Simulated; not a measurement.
# CH4OSSi: two torsions, part 2 of 2

A grid of calculations on CH4OSSi, SMILES CO[Si]S, to see where the energy is lowest and how it rises around there.

RKS PBE0-D4/def2-TZVP. The steps go on from the part before.

### 3 Plan of the scan

The axes are (1) dihedral O2–Si3–S4–H8: 15 values from −180 to 156 °, periodic; (2) dihedral C1–O2–Si3–S4: 15 values from −180 to 156 °, periodic.

Nothing else is relaxed (all other coordinates rigid). Energies count from the relaxed molecule at the same level. Points are written as (first, second).

Of the runs on the grid, 3 are shown in the steps below; the others differ only in the two coordinates.

### 4 Grid point (−84°, −84°)

File input.yaml:

```yaml
crystal:
  periodic: [false, false, false]
  atoms:
    - { symbol: C, position_ang: [-0.314273, 0.960424, 0.007796] }
    - { symbol: O, position_ang: [-0.711089, -0.024943, 0.930437] }
    - { symbol: Si, position_ang: [-0.378814, -1.611519, 1.165923] }
    - { symbol: S, position_ang: [-1.73275, -2.673163, -0.17251] }
    - { symbol: H, position_ang: [0.767016, 1.12301, 0.047603] }
    - { symbol: H, position_ang: [-0.59614, 0.680168, -1.011622] }
    - { symbol: H, position_ang: [-0.817312, 1.893585, 0.265046] }
    - { symbol: H, position_ang: [-2.833391, -2.71248, 0.597421] }
basis:
  gaussian: { orbitals: def2-TZVP }
hamiltonian:
  xc: pbe0
  dispersion: d4
output:
  forces: true
```

Started as:

```sh
$ dft run input.yaml --threads 1 --pin off --max-ram 2560MiB --backend cpu --events-out ev --progress --plain --runs-dir out
```

Standard output:

```text
Warning: RAYON_NUM_THREADS=1 ignored (pool sized by the plan → 1); use --threads N
Engine: dft, aarch64-unknown-linux-gnu
Functional definition: PBE0
  parameter a = 0.25
  parameter kappa = 0.804
  parameter beta = 0.06672455060314922
  exchange = (1 - a)*pbe_x(kappa = kappa, mu = beta*pi^2/3) + a*exact_x
  correlation = pbe_c(beta = beta)
1046 factors; their error is unknown
mean field evaluation 1: about -21847.8283 eV, gradient 5.4e1 eV
mean field evaluation 2: about -21829.5545 eV, gradient 1.1e2 eV
mean field evaluation 4: about -21853.4759 eV, gradient 5.5e0 eV
mean field evaluation 8: about -21853.5907 eV, gradient 3.0e-1 eV
mean field evaluation 16: about -21853.5908 eV, gradient 3.0e-5 eV
mean field -21853.59083615 eV, -803.1046503327 hartree, gradient 3.0e-5 eV, S^2 0.000000; 0 other end points of the search recorded, 0 dependent functions left out
the calculation of the forces begins
reference -21853.59086384 eV, -803.1046513501 hartree; 24, 24 occupied and 136, 136 virtual orbitals, 1046 factors
Total energy: -21853.74037152 eV, -803.1101456560 hartree
Atom 0 at    -0.314273     0.960424     0.007796 Å, force    -0.231464     0.147932    -0.056151 eV/Å
Atom 1 at    -0.711089    -0.024943     0.930437 Å, force     0.347838    -0.297548    -0.046443 eV/Å
Atom 2 at    -0.378814    -1.611519     1.165923 Å, force     0.084416     0.349935     0.578644 eV/Å
Atom 3 at    -1.732750    -2.673163    -0.172510 Å, force    -0.281050    -0.379170    -0.638653 eV/Å
Atom 4 at     0.767016     1.123010     0.047603 Å, force    -0.007293    -0.022939     0.030397 eV/Å
Atom 5 at    -0.596140     0.680168    -1.011622 Å, force    -0.024659    -0.003026     0.005057 eV/Å
Atom 6 at    -0.817312     1.893585     0.265046 Å, force     0.013909     0.012689    -0.021021 eV/Å
Atom 7 at    -2.833391    -2.712480     0.597421 Å, force     0.098303     0.192127     0.148169 eV/Å
Dipole moment:     0.040597     0.362150    -0.020671 e Å
```

Wall time 5.8 s (1 thread of Arm Neoverse V2, shared host); peak memory 0.3 GiB.

On the map this point reads 65 kJ/mol.

### 5 The run at (108°, 132°)

Changes to input.yaml since step 4:

```diff
@@ -6,3 +6,3 @@
     - { symbol: Si, position_ang: [-0.378814, -1.611519, 1.165923] }
-    - { symbol: S, position_ang: [-1.73275, -2.673163, -0.17251] }
+    - { symbol: S, position_ang: [0.070779, -1.78122, 3.292117] }
     - { symbol: H, position_ang: [0.767016, 1.12301, 0.047603] }
@@ -10,3 +10,3 @@
     - { symbol: H, position_ang: [-0.817312, 1.893585, 0.265046] }
-    - { symbol: H, position_ang: [-2.833391, -2.71248, 0.597421] }
+    - { symbol: H, position_ang: [-1.034897, -2.419934, 3.710776] }
 basis:
```

Started as:

```sh
$ dft run input.yaml --threads 1 --pin off --max-ram 2560MiB --backend cpu --events-out ev --progress --plain --runs-dir out
```

Standard output:

```text
Warning: RAYON_NUM_THREADS=1 ignored (pool sized by the plan → 1); use --threads N
[... 7 set-up lines as earlier in the session ...]
1046 factors; their error is unknown
mean field evaluation 1: about -21848.0105 eV, gradient 5.3e1 eV
mean field evaluation 2: about -21829.9400 eV, gradient 1.1e2 eV
mean field evaluation 4: about -21853.5888 eV, gradient 5.2e0 eV
mean field evaluation 8: about -21853.7008 eV, gradient 3.1e-1 eV
mean field evaluation 16: about -21853.7009 eV, gradient 7.0e-5 eV
mean field -21853.70092395 eV, -803.1086959845 hartree, gradient 7.0e-5 eV, S^2 0.000000; 0 other end points of the search recorded, 0 dependent functions left out
the calculation of the forces begins
reference -21853.70095213 eV, -803.1086970204 hartree; 24, 24 occupied and 136, 136 virtual orbitals, 1046 factors
Total energy: -21853.84486263 eV, -803.1139856335 hartree
Atom 0 at    -0.314273     0.960424     0.007796 Å, force    -0.175936    -0.028576    -0.186387 eV/Å
Atom 1 at    -0.711089    -0.024943     0.930437 Å, force     0.564210     0.019270     0.608208 eV/Å
Atom 2 at    -0.378814    -1.611519     1.165923 Å, force    -0.450175    -0.273268    -0.681276 eV/Å
Atom 3 at     0.070779    -1.781220     3.292117 Å, force     0.068603     0.494073     0.560911 eV/Å
Atom 4 at     0.767016     1.123010     0.047603 Å, force    -0.076904    -0.010196     0.020307 eV/Å
Atom 5 at    -0.596140     0.680168    -1.011622 Å, force     0.040298    -0.005186    -0.037287 eV/Å
Atom 6 at    -0.817312     1.893585     0.265046 Å, force     0.009986    -0.000093     0.002901 eV/Å
Atom 7 at    -1.034897    -2.419934     3.710776 Å, force     0.019918    -0.196025    -0.287377 eV/Å
Dipole moment:    -0.082651     0.237052    -0.296944 e Å
```

Wall time 6 s (1 thread of Arm Neoverse V2, shared host); peak memory 0.3 GiB.

On the map this point reads 55 kJ/mol.

### 6 Grid point (−180°, 12°)

Changes to input.yaml since step 5:

```diff
@@ -6,3 +6,3 @@
     - { symbol: Si, position_ang: [-0.378814, -1.611519, 1.165923] }
-    - { symbol: S, position_ang: [0.070779, -1.78122, 3.292117] }
+    - { symbol: S, position_ang: [1.329551, -2.02455, -0.123466] }
     - { symbol: H, position_ang: [0.767016, 1.12301, 0.047603] }
@@ -10,3 +10,3 @@
     - { symbol: H, position_ang: [-0.817312, 1.893585, 0.265046] }
-    - { symbol: H, position_ang: [-1.034897, -2.419934, 3.710776] }
+    - { symbol: H, position_ang: [1.511297, -3.32841, 0.146109] }
 basis:
```

Started as:

```sh
$ dft run input.yaml --threads 1 --pin off --max-ram 2560MiB --backend cpu --events-out ev --progress --plain --runs-dir out
```

Standard output:

```text
Warning: RAYON_NUM_THREADS=1 ignored (pool sized by the plan → 1); use --threads N
[... 7 set-up lines as earlier in the session ...]
1046 factors; their error is unknown
mean field evaluation 1: about -21848.7560 eV, gradient 5.3e1 eV
mean field evaluation 2: about -21833.0907 eV, gradient 1.0e2 eV
mean field evaluation 4: about -21854.1840 eV, gradient 5.2e0 eV
mean field evaluation 8: about -21854.2404 eV, gradient 1.2e-1 eV
mean field evaluation 16: about -21854.2965 eV, gradient 1.7e-4 eV
mean field -21854.29651407 eV, -803.1305835178 hartree, gradient 5.5e-5 eV, S^2 0.000000; 0 other end points of the search recorded, 0 dependent functions left out
the calculation of the forces begins
reference -21854.29654174 eV, -803.1305845346 hartree; 24, 24 occupied and 136, 136 virtual orbitals, 1046 factors
Total energy: -21854.45263832 eV, -803.1363209782 hartree
Atom 0 at    -0.314273     0.960424     0.007796 Å, force     0.157009     0.152714    -0.090807 eV/Å
Atom 1 at    -0.711089    -0.024943     0.930437 Å, force     0.110239    -0.355590    -0.168886 eV/Å
Atom 2 at    -0.378814    -1.611519     1.165923 Å, force    -0.140127    -0.303987     0.362531 eV/Å
Atom 3 at     1.329551    -2.024550    -0.123466 Å, force     0.147890     0.477326    -0.344296 eV/Å
Atom 4 at     0.767016     1.123010     0.047603 Å, force    -0.008452    -0.024935    -0.027142 eV/Å
Atom 5 at    -0.596140     0.680168    -1.011622 Å, force     0.033968    -0.024498     0.038482 eV/Å
Atom 6 at    -0.817312     1.893585     0.265046 Å, force    -0.006058     0.005481     0.006354 eV/Å
Atom 7 at     1.511297    -3.328410     0.146109 Å, force    -0.294469     0.073490     0.223764 eV/Å
Dipole moment:     0.027661     0.129960    -0.140947 e Å
```

Wall time 6.1 s (1 thread of Arm Neoverse V2, shared host); peak memory 0.3 GiB.

On the map this point reads −3.4 kJ/mol.

### 7 All points together

139 points were computed, 86 more follow by symmetry. Energies in kJ/mol, from the relaxed molecule at the same level:

```tsv
dihedral C1–O2–Si3–S4 (°) ↓, dihedral O2–Si3–S4–H8 (°) →	−180	−156	−132	−108	−84	−60	−36	−12	12	36	60	84	108	132	156
156	17	25	40	52	53	41	25	16	16	27	43	52	48	34	21
132	22	31	48	62	62	49	32	22	23	35	51	61	55	40	26
108	25	34	51	67	68	54	37	26	27	39	57	67	62	45	30
84	22	29	46	62	65	52	36	25	25	37	54	65	61	44	28
60	14	20	35	49	53	43	28	18	18	28	44	55	51	36	20
36	4	9	24	37	40	31	18	9	9	18	33	42	39	24	10
12	−3	2	17	30	33	23	10	2	3	11	25	34	31	17	2
−12	−3	2	17	31	34	25	11	3	2	10	23	33	30	17	2
−36	4	10	24	39	42	33	18	9	9	18	31	40	37	24	9
−60	14	20	36	51	55	44	28	18	18	28	43	53	49	35	20
−84	22	28	44	61	65	54	37	25	25	36	52	65	62	46	29
−108	25	30	45	62	67	57	39	27	26	37	54	68	67	51	34
−132	22	26	40	55	61	51	35	23	22	32	49	62	62	48	31
−156	17	21	34	48	52	43	27	16	16	25	41	53	52	40	25
−180	15	21	34	46	48	38	23	13	13	23	38	48	46	34	21
```

The largest force on an atom (eV/Å) at each point:

| dihedral C1–O2–Si3–S4 (°) ↓, dihedral O2–Si3–S4–H8 (°) → | −180 | −156 | −132 | −108 | −84 | −60 | −36 | −12 | 12 | 36 | 60 | 84 | 108 | 132 | 156 |
| --- | --- | --- | --- | --- | --- | --- | --- | --- | --- | --- | --- | --- | --- | --- | --- |
| 156 | 0.91 | 0.91 | 1.00 | 0.94 | 0.75 | 0.75 | 0.74 | 0.71 | 0.69 | 0.66 | 0.68 | 0.78 | 0.90 | 0.92 | 0.90 |
| 132 | 0.83 | 0.85 | 0.96 | 0.91 | 0.73 | 0.75 | 0.71 | 0.64 | 0.60 | 0.58 | 0.65 | 0.75 | 0.86 | 0.89 | 0.87 |
| 108 | 0.67 | 0.80 | 0.93 | 0.89 | 0.69 | 0.57 | 0.49 | 0.38 | 0.32 | 0.39 | 0.55 | 0.69 | 0.84 | 0.85 | 0.74 |
| 84 | 0.62 | 0.75 | 0.90 | 0.85 | 0.68 | 0.60 | 0.49 | 0.28 | 0.18 | 0.34 | 0.60 | 0.79 | 0.89 | 0.89 | 0.73 |
| 60 | 0.60 | 0.71 | 0.85 | 0.82 | 0.75 | 0.78 | 0.66 | 0.49 | 0.37 | 0.39 | 0.65 | 0.88 | 0.96 | 0.95 | 0.76 |
| 36 | 0.60 | 0.68 | 0.81 | 0.80 | 0.67 | 0.71 | 0.63 | 0.48 | 0.35 | 0.34 | 0.63 | 0.86 | 0.95 | 0.93 | 0.74 |
| 12 | 0.61 | 0.69 | 0.81 | 0.82 | 0.70 | 0.52 | 0.38 | 0.24 | 0.10 | 0.31 | 0.57 | 0.78 | 0.89 | 0.84 | 0.69 |
| −12 | 0.61 | 0.69 | 0.84 | 0.89 | 0.78 | 0.57 | 0.31 | 0.10 | 0.24 | 0.38 | 0.52 | 0.70 | 0.82 | 0.81 | 0.69 |
| −36 | 0.60 | 0.74 | 0.93 | 0.95 | 0.86 | 0.63 | 0.34 | 0.35 | 0.48 | 0.63 | 0.71 | 0.67 | 0.80 | 0.81 | 0.68 |
| −60 | 0.60 | 0.76 | 0.95 | 0.96 | 0.88 | 0.65 | 0.39 | 0.37 | 0.49 | 0.66 | 0.78 | 0.75 | 0.82 | 0.85 | 0.71 |
| −84 | 0.62 | 0.73 | 0.89 | 0.89 | 0.79 | 0.60 | 0.34 | 0.18 | 0.28 | 0.49 | 0.60 | 0.68 | 0.85 | 0.90 | 0.75 |
| −108 | 0.67 | 0.74 | 0.85 | 0.84 | 0.69 | 0.55 | 0.39 | 0.32 | 0.38 | 0.49 | 0.57 | 0.69 | 0.89 | 0.93 | 0.80 |
| −132 | 0.83 | 0.87 | 0.89 | 0.86 | 0.75 | 0.65 | 0.58 | 0.60 | 0.64 | 0.71 | 0.75 | 0.73 | 0.91 | 0.96 | 0.85 |
| −156 | 0.91 | 0.90 | 0.92 | 0.90 | 0.78 | 0.68 | 0.66 | 0.69 | 0.71 | 0.74 | 0.75 | 0.75 | 0.94 | 1.00 | 0.91 |
| −180 | 0.91 | 0.90 | 0.97 | 0.93 | 0.78 | 0.65 | 0.67 | 0.68 | 0.68 | 0.67 | 0.65 | 0.78 | 0.93 | 0.97 | 0.90 |

Energy (kJ/mol) at eleven even steps along the easiest path on the interpolated surface, from (−180°, 12°): −4, −3, 4, 10, 18, 23, 25, 23, 20, 17, 15.

### 8 What came out

The summary covers parts 1 to 2.

| quantity | value |
| --- | --- |
| lowest point | (−180°, 12°), −3.4 kJ/mol |
| highest computed point | (−84°, 108°), 71 kJ/mol above the lowest |
| largest force on an atom (eV/Å) | 0.10 at (−12°, −12°) to 1.00 at (−132°, 156°); 0.61 at the lowest point |
| time for the whole task | 17 min on 1 thread, shared host |

What this shows: The lowest computed point is at (−180°, 12°), −3.4 kJ/mol from the relaxed molecule at the same level. Higher local minima lie near (−12°, 12°) (5 kJ/mol above the lowest at that grid point); (−12°, −180°) (17 kJ/mol above the lowest at that grid point); (−180°, −180°) (18 kJ/mol above the lowest at that grid point). The highest computed point, (−84°, 108°), lies 71 kJ/mol above the lowest. On the interpolated surface the easiest way out of the lowest well to the well at (−180°, −180°) passes a barrier of about 29 kJ/mol. Round the minimum the two coordinates are nearly uncoupled.
